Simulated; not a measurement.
# TaHCl₂ (septet): geometry optimisation

Method: UKS PBE0/def2-TZVP; program: unnamed code, Gaussian basis.

### 1 The starting structure

4 atoms, charge 0, spin multiplicity 7.

Atoms are counted from 1 here; the program's logs count them from 0.

Bond lengths: Ta1–Cl2 2.363 Å, Ta1–Cl3 2.691 Å, Ta1–H4 1.680 Å. Angles: Cl2–Ta1–Cl3 123.1°, Cl2–Ta1–H4 175.8°, Cl3–Ta1–H4 61.1°.

The start was built by rule and, where that kept it together, relaxed with GFN2-xTB. Sticks and bond lists go by distance. No spin-orbit coupling is included. Elements past krypton take def2 core potentials. 

### 2 Relaxation

File in.yaml:

```yaml
crystal:
  periodic: [false, false, false]
  atoms:
    - {symbol: Ta, position_ang: [-0.061024, -0.328673, -0.044289]}
    - {symbol: Cl, position_ang: [2.263995, 0.075857, 0.081365]}
    - {symbol: Cl, position_ang: [-1.904570, 1.622570, 0.148893]}
    - {symbol: H, position_ang: [-1.687156, -0.735714, -0.148167]}
basis:
  gaussian: {orbitals: def2-TZVP}
magnetization: {spin_polarized: true, initial_magnetization: 6}
hamiltonian: {xc: pbe0}
relax: {f_tol: 0.004, max_steps: 80}
```

The run is started by

```console
> dft run in.yaml --threads 1 --pin off --events-out ev --progress --plain --max-ram 2176MiB
```

What time and memory should one allow on 1 thread of Arm Neoverse V1, shared host?

About 8 min, with a peak of 0.45 GiB.
